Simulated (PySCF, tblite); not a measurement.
# C3H9Ga: Lewis adducts, part 2 of 3

tblite 0.8.0 and PySCF 2.14.0. Atoms count from 0. Earlier steps stand in the parts before.

### 12 Geometry optimisation with GFN2-xTB

This step treats C3H9FGa−, `[CH3][Ga-]([CH3])([CH3])[F]`.

What the job is given:

```
{"job": {"kind": "relax", "xc": "GFN2-xTB", "basis": "xTB"}, "charge": -1, "multiplicity": 1}
C     -1.271600     1.458700     0.110700
Ga    -0.005700    -0.021100     0.064100
C      1.937100     0.372000     0.354500
C     -0.631300    -1.860700    -0.233800
H     -1.091600     2.149500    -0.711200
H     -1.184700     2.055000     1.030500
H     -2.333100     1.136700     0.032900
H      2.250100     1.212300    -0.302900
H      2.581200    -0.494200     0.169400
H      2.077600     0.718600     1.392300
H     -0.975300    -1.984400    -1.264900
H      0.140600    -2.638300    -0.032000
H     -1.510100    -2.099200     0.440800
F     -0.273000    -0.501600     1.875500
```

Output:

```text
step      E/eV     max force
  0    -467.29654    2.400
  1    -467.48314    1.929
  2    -467.72091    0.956
  3    -467.81212    0.986
  4    -467.91180    0.845
  5    -467.95032    0.571
  6    -467.97798    0.334
  7    -467.99313    0.269
  8    -468.00231    0.226
  9    -468.00874    0.243
 10    -468.01933    0.294
 11    -468.03384    0.382
 12    -468.04737    0.352
 13    -468.05600    0.280
 14    -468.06395    0.211
 15    -468.07016    0.202
 16    -468.07474    0.179
 17    -468.07945    0.201
 18    -468.08464    0.199
 19    -468.09096    0.202
 20    -468.09879    0.247
 21    -468.10785    0.328
 22    -468.11710    0.331
 23    -468.12405    0.211
 24    -468.12700    0.095
 25    -468.12797    0.062
 26    -468.12853    0.045
 27    -468.12896    0.044
 28    -468.12930    0.061
 29    -468.12960    0.049
 30    -468.12993    0.062
 31    -468.13034    0.051
 32    -468.13066    0.040
 33    -468.13084    0.036
 34    -468.13101    0.026
 35    -468.13114    0.025
 36    -468.13121    0.024
 37    -468.13128    0.024
 38    -468.13138    0.024
 39    -468.13156    0.035
 40    -468.13182    0.040
 41    -468.13209    0.042
 42    -468.13231    0.039
 43    -468.13249    0.033
 44    -468.13267    0.032
 45    -468.13282    0.023
 46    -468.13291    0.025
 47    -468.13298    0.026
 48    -468.13307    0.028
 49    -468.13325    0.041
 50    -468.13358    0.055
 51    -468.13416    0.064
 52    -468.13502    0.072
 53    -468.13612    0.081
 54    -468.13718    0.058
 55    -468.13784    0.050
 56    -468.13808    0.071
 57    -468.13832    0.058
 58    -468.13858    0.052
 59    -468.13892    0.045
 60    -468.13943    0.045
 61    -468.13996    0.054
 62    -468.14034    0.047
 63    -468.14059    0.038
 64    -468.14078    0.026
 65    -468.14093    0.036
 66    -468.14107    0.031
 67    -468.14120    0.040
 68    -468.14136    0.039
 69    -468.14156    0.045
 70    -468.14188    0.075
 71    -468.14215    0.089
 72    -468.14275    0.072
 73    -468.14328    0.043
 74    -468.14355    0.038
 75    -468.14371    0.040
 76    -468.14390    0.045
 77    -468.14414    0.046
 78    -468.14470    0.068
 79    -468.14539    0.071
 80    -468.14626    0.083
 81    -468.14703    0.061
 82    -468.14747    0.042
 83    -468.14761    0.040
 84    -468.14773    0.018
 85    -468.14777    0.012
 86    -468.14784    0.011
 87    -468.14786    0.010
```

Relaxation path: (not every step is listed)

```csv
step,energy from step 0 (eV),largest force (eV/Å)
0,0.0000,2.4004
1,-0.1866,1.9291
2,-0.4244,0.9560
3,-0.5156,0.9858
4,-0.6153,0.8446
5,-0.6538,0.5708
6,-0.6814,0.3343
7,-0.6966,0.2691
8,-0.7058,0.2261
15,-0.7736,0.2017
22,-0.8206,0.3312
29,-0.8331,0.0492
36,-0.8347,0.0242
43,-0.8360,0.0333
50,-0.8370,0.0551
57,-0.8418,0.0579
64,-0.8442,0.0265
71,-0.8456,0.0894
78,-0.8482,0.0681
82,-0.8509,0.0417
83,-0.8511,0.0401
84,-0.8512,0.0175
85,-0.8512,0.0121
86,-0.8513,0.0114
87,-0.8513,0.0101
```

Distances of close pairs at the start and the end, largest changes first:

```
   bond  before (Å)  after (Å)  change (Å)
 C0–Ga1       1.948      2.063      +0.115
 Ga1–C3       1.966      2.064      +0.098
 Ga1–C2       2.003      2.065      +0.062
Ga1–F13       1.893      1.833      -0.060
 C3–H12       1.133      1.096      -0.037
 C3–H11       1.114      1.096      -0.018
  C0–H6       1.112      1.096      -0.016
  C2–H7       1.112      1.096      -0.016
```

The next job starts from the end point, and lists it.

### 13 Vibrational analysis with GFN2-xTB

What the job is given:

```
{"job": {"kind": "ir", "xc": "GFN2-xTB", "basis": "xTB"}, "charge": -1, "multiplicity": 1}
C     -1.334226     1.465454     0.228020
Ga    -0.064700    -0.117962     0.599911
C      1.931819     0.361059     0.379236
C     -0.606722    -1.845709    -0.389739
H     -1.372734     1.745529    -0.830758
H     -1.040680     2.365392     0.780019
H     -2.362774     1.236550     0.528687
H      2.164705     0.712938    -0.632112
H      2.588300    -0.495489     0.570454
H      2.246851     1.154240     1.066328
H     -0.463471    -1.776238    -1.473815
H     -0.025727    -2.711076    -0.051923
H     -1.661127    -2.096786    -0.228431
F     -0.289327    -0.494686     2.380105
```

Output:

```text
mode    cm-1     km/mol
  1      60.8      0.00
  2      71.9      0.04
  3      77.5      0.04
  4     114.6      0.04
  5     115.5      0.04
  6     131.4      0.27
  7     157.5     12.32
  8     158.1     12.42
  9     381.9     77.60
 10     437.6     22.06
 11     480.0     90.12
 12     481.1     89.53
 13     524.9      0.09
 14     568.7     57.66
 15     569.2     57.04
 16     629.2    147.06
 17     630.2    145.85
 18     633.4    217.82
 19    1315.3      2.57
 20    1315.6      2.36
 21    1316.4      1.11
 22    1502.9      0.25
 23    1504.5      0.25
 24    1504.6      0.54
 25    1507.7      8.43
 26    1508.1      8.08
 27    1511.1      7.17
 28    2896.6      2.62
 29    2899.0     21.52
 30    2900.0     18.30
 31    2907.3    236.94
 32    2908.1    301.77
 33    2908.2    166.54
 34    2918.4      4.16
 35    2923.2     90.50
 36    2923.8     99.54
ZPE 271.518  H(298)-E 302.077  G(298)-E 182.306 kJ/mol  S 401.71 J/(mol K)
```

Which atoms move in the most intense modes:

```csv
cm⁻¹,km/mol,atoms
629,147.1,"H8 19 %, H12 19 %, H9 18 %, H11 14 %"
630,145.8,"H5 26 %, H6 19 %, C0 14 %"
633,217.8,"H7 16 %, H10 14 %, H4 14 %"
2907,236.9,"H8 30 %, H6 24 %"
2908,301.8,"H9 19 %, H10 18 %, H7 16 %, H5 13 %"
2908,166.5,"H12 31 %, H11 25 %, H5 17 %, H6 11 %"
2923,90.5,"H6 24 %, H5 17 %, H9 15 %, H4 15 %"
2924,99.5,"H11 25 %, H12 22 %, H10 19 %, H9 13 %"
```

### 14 Relaxing the molecule at PBE0-D3(BJ)/ma-def2-SVP

This step treats C3H9FGa−, `[CH3][Ga-]([CH3])([CH3])[F]`.

Settings changed since step 13:

```diff
@@ -1,2 +1,2 @@
-{"job": {"kind": "ir", "xc": "GFN2-xTB", "basis": "xTB"}, "charge": -1, "multiplicity": 1}
+{"job": {"xc": "PBE0", "basis": "ma-def2-SVP", "d3": "d3bj", "grid": 1, "kind": "geom"}, "charge": -1, "multiplicity": 1}
 C     -1.334226     1.465454     0.228020
```

Output:

```text
step   0  E = -2143.64498181  max force = 0.015149
step   1  E = -2143.64541670  max force = 0.009062
step   2  E = -2143.64662796  max force = 0.004372
step   3  E = -2143.64741599  max force = 0.002612
step   4  E = -2143.64744644  max force = 0.001300
step   5  E = -2143.64745407  max force = 0.000193
optimisation converged
```

Run time: 35 s. Hardware: 1 thread of Intel Xeon 6975P-C, shared host; peak memory 0.6 GiB.

Step by step:

```
step  energy from step 0 (eV)  largest force component (eV/Å)
   0                   0.0000                          0.7790
   1                  -0.0118                          0.4660
   2                  -0.0448                          0.2248
   3                  -0.0662                          0.1343
   4                  -0.0671                          0.0668
   5                  -0.0673                          0.0099
```

Distances of close pairs at the start and the end, largest changes first:

| bond | before (Å) | after (Å) | change (Å) |
| --- | --- | --- | --- |
| Ga1–F13 | 1.833 | 1.876 | +0.042 |
| Ga1–C2 | 2.065 | 2.025 | -0.040 |
| Ga1–C3 | 2.064 | 2.025 | -0.039 |
| C0–Ga1 | 2.063 | 2.025 | -0.038 |
| C3–H10 | 1.096 | 1.106 | +0.010 |
| C2–H7 | 1.096 | 1.106 | +0.010 |
| C0–H4 | 1.096 | 1.106 | +0.010 |
| C2–H9 | 1.096 | 1.104 | +0.009 |

The end geometry stands in the next job.

```csv
at the end point,value
point group (found at 0.08 Å tolerance),C3v
"rotational constants (GHz, main isotopes)","2.794, 2.792, 2.640"
```

### 15 Single point (C₃H₉FGa−): wB97X-D3(BJ)/ma-def2-SVP

Geometry: PBE0-D3(BJ)/ma-def2-SVP.

What the job is given:

```
{"job": {"kind": "sp", "xc": "wB97X", "basis": "ma-def2-SVP", "d3": "d3bj", "grid": 2}, "charge": -1, "multiplicity": 1}
C     -0.630809     1.810552     0.405773
Ga    -0.069489    -0.125392     0.599676
C      1.895025    -0.419732     0.206899
C     -1.276786    -1.403582    -0.404621
H     -0.543922     2.154872    -0.641270
H     -0.002434     2.471487     1.028683
H     -1.679979     1.953936     0.719369
H      2.136858    -0.188465    -0.846892
H      2.186169    -1.468376     0.394786
H      2.528320     0.222373     0.844358
H     -1.226747    -1.237195    -1.496482
H     -0.991775    -2.453126    -0.212402
H     -2.329849    -1.281291    -0.095148
F     -0.293119    -0.539985     2.415084
```

Output:

```text
coarse grid: 50504 points
cycle   1  E = -2144.0748515828  dE = -7.296e-01  |g| = 7.648e-01  |ddm| = 3.362e+00
cycle   2  E = -2144.0660037022  dE =  8.848e-03  |g| = 9.182e-01  |ddm| = 1.200e+00
cycle   3  E = -2144.1932086614  dE = -1.272e-01  |g| = 7.867e-02  |ddm| = 5.365e-01
cycle   4  E = -2144.1946739758  dE = -1.465e-03  |g| = 2.919e-02  |ddm| = 1.038e-01
cycle   5  E = -2144.1949172009  dE = -2.432e-04  |g| = 7.344e-03  |ddm| = 6.038e-02
cycle   6  E = -2144.1949263669  dE = -9.166e-06  |g| = 2.687e-03  |ddm| = 9.301e-03
final grid: 106872 points
cycle   7  E = -2144.1949197061  dE = -9.390e-07  |g| = 2.424e-03  |ddm| = 5.583e-03
cycle   8  E = -2144.1949198294  dE = -1.233e-07  |g| = 2.476e-03  |ddm| = 3.228e-03
cycle   9  E = -2144.1949204462  dE = -6.168e-07  |g| = 1.313e-04  |ddm| = 1.521e-03
cycle  10  E = -2144.1949204542  dE = -8.026e-09  |g| = 6.139e-05  |ddm| = 2.863e-04
converged SCF energy = -2144.1949204542
```

Run time: 5.2 s. Hardware: 1 thread of Intel Xeon 6975P-C, shared host; peak memory 0.8 GiB.

### 16 Geometry optimisation with GFN2-xTB

This step treats C₈H₁₄GaN, `[CH3][Ga-]([CH3])([CH3])[n+]1ccccc1`.

What the job is given:

```
{"job": {"kind": "relax", "xc": "GFN2-xTB", "basis": "xTB"}, "charge": 0, "multiplicity": 1}
C     -1.271600     1.458700     0.110700
Ga    -0.005700    -0.021100     0.064100
C      1.937100     0.372000     0.354500
C     -0.631300    -1.860700    -0.233800
H     -1.091600     2.149500    -0.711200
H     -1.184700     2.055000     1.030500
H     -2.333100     1.136700     0.032900
H      2.250100     1.212300    -0.302900
H      2.581200    -0.494200     0.169400
H      2.077600     0.718600     1.392300
H     -0.975300    -1.984400    -1.264900
H      0.140600    -2.638300    -0.032000
H     -1.510100    -2.099200     0.440800
N     -0.295400    -0.538300     2.016100
C     -0.484700    -1.789300     2.384700
C     -0.698900    -2.208500     3.723600
C     -0.725900    -1.228800     4.699400
C     -0.549000     0.085000     4.325700
C     -0.339300     0.395400     2.989000
H     -0.435100    -2.545400     1.587100
H     -0.837000    -3.255300     3.944100
H     -0.896100    -1.503400     5.740900
H     -0.552500     0.913200     5.092500
H     -0.204700     1.412400     2.653300
```

Output:

```text
step      E/eV     max force
  0    -770.05616    2.064
  1    -770.31479    1.215
  2    -770.47572    1.134
  3    -770.59945    0.897
  4    -770.72636    0.758
  5    -770.81930    0.774
  6    -770.90167    0.725
  7    -770.96038    0.742
  8    -771.00623    0.633
  9    -771.04179    0.457
 10    -771.07128    0.401
 11    -771.09428    0.369
 12    -771.10814    0.330
 13    -771.11873    0.318
 14    -771.13138    0.327
 15    -771.14582    0.329
 16    -771.16217    0.297
 17    -771.18065    0.308
 18    -771.19932    0.348
 19    -771.21369    0.291
 20    -771.22233    0.232
 21    -771.22863    0.215
 22    -771.23490    0.149
 23    -771.24014    0.168
 24    -771.24364    0.135
 25    -771.24591    0.105
 26    -771.24790    0.098
 27    -771.25001    0.114
 28    -771.25212    0.135
 29    -771.25399    0.107
 30    -771.25558    0.088
 31    -771.25689    0.074
 32    -771.25796    0.074
 33    -771.25888    0.070
 34    -771.25961    0.064
 35    -771.26012    0.050
 36    -771.26053    0.040
 37    -771.26092    0.051
 38    -771.26134    0.048
 39    -771.26183    0.061
 40    -771.26241    0.067
 41    -771.26316    0.074
 42    -771.26411    0.081
 43    -771.26515    0.068
 44    -771.26612    0.080
 45    -771.26700    0.080
 46    -771.26788    0.071
 47    -771.26883    0.062
 48    -771.26967    0.049
 49    -771.27029    0.046
 50    -771.27073    0.048
 51    -771.27109    0.035
 52    -771.27141    0.048
 53    -771.27174    0.061
 54    -771.27213    0.059
 55    -771.27260    0.043
 56    -771.27313    0.050
 57    -771.27370    0.064
 58    -771.27433    0.080
 59    -771.27505    0.073
 60    -771.27584    0.060
 61    -771.27668    0.071
 62    -771.27763    0.112
 63    -771.27884    0.142
 64    -771.28016    0.146
 65    -771.28159    0.120
 66    -771.28305    0.091
 67    -771.28492    0.082
 68    -771.28583    0.084
 69    -771.28711    0.060
 70    -771.28767    0.053
 71    -771.28839    0.064
 72    -771.28908    0.069
 73    -771.28930    0.133
 74    -771.29016    0.048
 75    -771.29050    0.034
 76    -771.29098    0.059
 77    -771.29132    0.046
 78    -771.29176    0.043
 79    -771.29205    0.032
 80    -771.29224    0.037
 81    -771.29246    0.041
 82    -771.29275    0.038
 83    -771.29301    0.043
 84    -771.29321    0.043
 85    -771.29343    0.041
 86    -771.29372    0.037
 87    -771.29412    0.053
 88    -771.29454    0.045
 89    -771.29495    0.045
 90    -771.29526    0.029
 91    -771.29552    0.034
 92    -771.29567    0.032
 93    -771.29589    0.037
 94    -771.29610    0.039
 95    -771.29638    0.038
 96    -771.29666    0.034
 97    -771.29690    0.033
 98    -771.29708    0.033
 99    -771.29726    0.032
100    -771.29745    0.034
101    -771.29762    0.032
102    -771.29773    0.025
103    -771.29780    0.025
104    -771.29787    0.024
105    -771.29795    0.022
106    -771.29803    0.021
107    -771.29810    0.020
108    -771.29816    0.014
109    -771.29822    0.019
110    -771.29827    0.016
111    -771.29830    0.013
112    -771.29833    0.009
```

Step by step: (not every step is listed)

```
step  energy from step 0 (eV)  largest force (eV/Å)
   0                   0.0000                2.0641
   1                  -0.2586                1.2152
   2                  -0.4196                1.1337
   3                  -0.5433                0.8973
   4                  -0.6702                0.7577
   5                  -0.7631                0.7740
   6                  -0.8455                0.7254
   7                  -0.9042                0.7421
   8                  -0.9501                0.6329
  17                  -1.1245                0.3080
  26                  -1.1917                0.0979
  35                  -1.2040                0.0497
  44                  -1.2100                0.0799
  53                  -1.2156                0.0609
  62                  -1.2215                0.1124
  71                  -1.2322                0.0637
  80                  -1.2361                0.0372
  89                  -1.2388                0.0454
  98                  -1.2409                0.0332
 107                  -1.2419                0.0196
 108                  -1.2420                0.0142
 109                  -1.2421                0.0190
 110                  -1.2421                0.0162
 111                  -1.2421                0.0132
 112                  -1.2422                0.0094
```

Close pairs (by a distance rule), those that changed most:

```
   bond  before (Å)  after (Å)  change (Å)
Ga1–N13       2.040      2.140      +0.100
 C0–Ga1       1.948      2.042      +0.094
 Ga1–C3       1.966      2.038      +0.072
C17–H22       1.129      1.079      -0.050
 C3–H12       1.133      1.096      -0.038
 Ga1–C2       2.003      2.040      +0.037
C14–C15       1.419      1.385      -0.035
N13–C18       1.349      1.326      -0.023
```

The next job starts from the end point, and lists it.

### 17 Infrared spectrum with GFN2-xTB

What the job is given:

```
{"job": {"kind": "ir", "xc": "GFN2-xTB", "basis": "xTB"}, "charge": 0, "multiplicity": 1}
C     -1.385609     1.488385     0.072875
Ga    -0.071924    -0.067182     0.227397
C      1.915098     0.340913     0.447831
C     -0.570087    -1.765726    -0.783005
H     -1.610898     1.685081    -0.980373
H     -1.016994     2.431096     0.490432
H     -2.343059     1.268581     0.557775
H      2.353442     0.693174    -0.490758
H      2.478089    -0.552003     0.739108
H      2.118715     1.111826     1.198572
H     -0.535433    -1.583209    -1.862271
H      0.110946    -2.602034    -0.591022
H     -1.587032    -2.108996    -0.562550
N     -0.417821    -0.640518     2.260403
C     -0.566030    -1.891055     2.671631
C     -0.674636    -2.223149     4.011420
C     -0.627063    -1.207279     4.953416
C     -0.469926     0.099916     4.516148
C     -0.368790     0.334388     3.157453
H     -0.595401    -2.639013     1.890232
H     -0.793437    -3.253115     4.309344
H     -0.708429    -1.427340     6.007344
H     -0.426573     0.919052     5.216531
H     -0.242380     1.329910     2.748829
```

Output:

```text
mode    cm-1     km/mol
  1      18.8      0.03
  2      48.5      0.08
  3      85.1      0.10
  4      92.2      0.11
  5     102.2      0.04
  6     115.3      0.30
  7     121.7      0.65
  8     137.4      0.84
  9     144.5      2.07
 10     146.1      2.15
 11     152.2      1.59
 12     161.1      9.82
 13     347.5      0.02
 14     384.4      2.96
 15     456.4      5.25
 16     513.2     58.30
 17     515.7     66.04
 18     545.8      2.68
 19     579.1     27.77
 20     585.7     31.62
 21     599.0     17.07
 22     613.9      0.08
 23     646.7    244.75
 24     650.3    150.42
 25     654.9    127.53
 26     685.2     31.00
 27     730.7     10.60
 28     893.8      0.03
 29     910.2      0.04
 30     922.3      0.02
 31     939.4      0.01
 32     988.6     11.94
 33    1080.9      4.57
 34    1096.9     11.86
 35    1097.5      4.90
 36    1163.8      0.02
 37    1192.4      5.96
 38    1266.6      0.13
 39    1301.2      5.30
 40    1308.7      3.21
 41    1312.5      0.10
 42    1314.7      0.74
 43    1412.7     12.21
 44    1438.9      2.18
 45    1470.8      3.36
 46    1471.9      3.52
 47    1478.6      1.74
 48    1480.9      0.15
 49    1485.8      0.03
 50    1488.5      0.04
 51    1568.7      4.08
 52    1583.6     17.10
 53    2911.0      6.84
 54    2913.4     33.16
 55    2916.4     63.66
 56    2919.2     36.80
 57    2921.0     81.05
 58    2922.5     67.78
 59    2932.9    108.06
 60    2935.4     37.01
 61    2940.9     37.03
 62    3039.2      4.31
 63    3061.5      2.23
 64    3088.1      6.67
 65    3103.3     22.02
 66    3106.1     14.62
ZPE 497.733  H(298)-E 538.951  G(298)-E 390.682 kJ/mol  S 497.30 J/(mol K)
```

The strongest bands and the atoms that carry them (share of the mass-weighted mode):

| cm⁻¹ | km/mol | atoms |
| --- | --- | --- |
| 516 | 66.0 | C2 41 %, Ga1 23 %, C0 11 % |
| 647 | 244.8 | H6 17 %, H7 15 %, H8 13 %, H4 10 % |
| 650 | 150.4 | H9 28 %, H8 16 %, C2 13 % |
| 655 | 127.5 | H5 23 %, H11 22 %, H12 12 %, C3 11 % |
| 2916 | 63.7 | H6 67 % |
| 2921 | 81.0 | H5 44 %, H8 19 %, H11 16 % |
| 2922 | 67.8 | H8 57 %, H5 21 % |
| 2933 | 108.1 | H10 60 %, H4 16 % |

### 18 Relaxing the molecule at PBE0-D3(BJ)/ma-def2-SVP

This step treats C₈H₁₄GaN, `[CH3][Ga-]([CH3])([CH3])[n+]1ccccc1`.

Settings changed since step 17:

```diff
@@ -1,2 +1,2 @@
-{"job": {"kind": "ir", "xc": "GFN2-xTB", "basis": "xTB"}, "charge": 0, "multiplicity": 1}
+{"job": {"xc": "PBE0", "basis": "ma-def2-SVP", "d3": "d3bj", "grid": 1, "kind": "geom"}, "charge": 0, "multiplicity": 1}
 C     -1.385609     1.488385     0.072875
```

Output:

```text
step   0  E = -2291.72275975  max force = 0.012781
step   1  E = -2291.72595612  max force = 0.004064
step   2  E = -2291.72607397  max force = 0.002267
step   3  E = -2291.72610556  max force = 0.001122
step   4  E = -2291.72612191  max force = 0.000501
step   5  E = -2291.72611905  max force = 0.001156
step   6  E = -2291.72613207  max force = 0.000308
optimisation converged
```

Wall time 3.4 min (1 thread of Intel Xeon 6975P-C, shared host); peak memory 1.6 GiB.

Along the way:

| step | energy from step 0 (eV) | largest force component (eV/Å) |
| --- | --- | --- |
| 0 | 0.0000 | 0.6572 |
| 1 | -0.0870 | 0.2090 |
| 2 | -0.0902 | 0.1166 |
| 3 | -0.0910 | 0.0577 |
| 4 | -0.0915 | 0.0258 |
| 5 | -0.0914 | 0.0594 |
| 6 | -0.0918 | 0.0158 |

Distances of close pairs at the start and the end, largest changes first:

```csv
bond,before (Å),after (Å),change (Å)
Ga1–C2,2.040,1.994,-0.046
C0–Ga1,2.042,1.997,-0.045
Ga1–C3,2.038,1.996,-0.042
Ga1–N13,2.140,2.161,+0.020
C16–H21,1.080,1.093,+0.013
C17–H22,1.079,1.091,+0.013
C15–H20,1.079,1.091,+0.013
C14–H19,1.082,1.093,+0.011
```

The end geometry stands in the next job.

```
                         at the end point                value
  point group (found at 0.08 Å tolerance)                   C1
rotational constants (GHz, main isotopes)  1.807, 0.618, 0.560
                        dipole moment (D)                 6.08
```

(Part 2 of 3 ends here.)
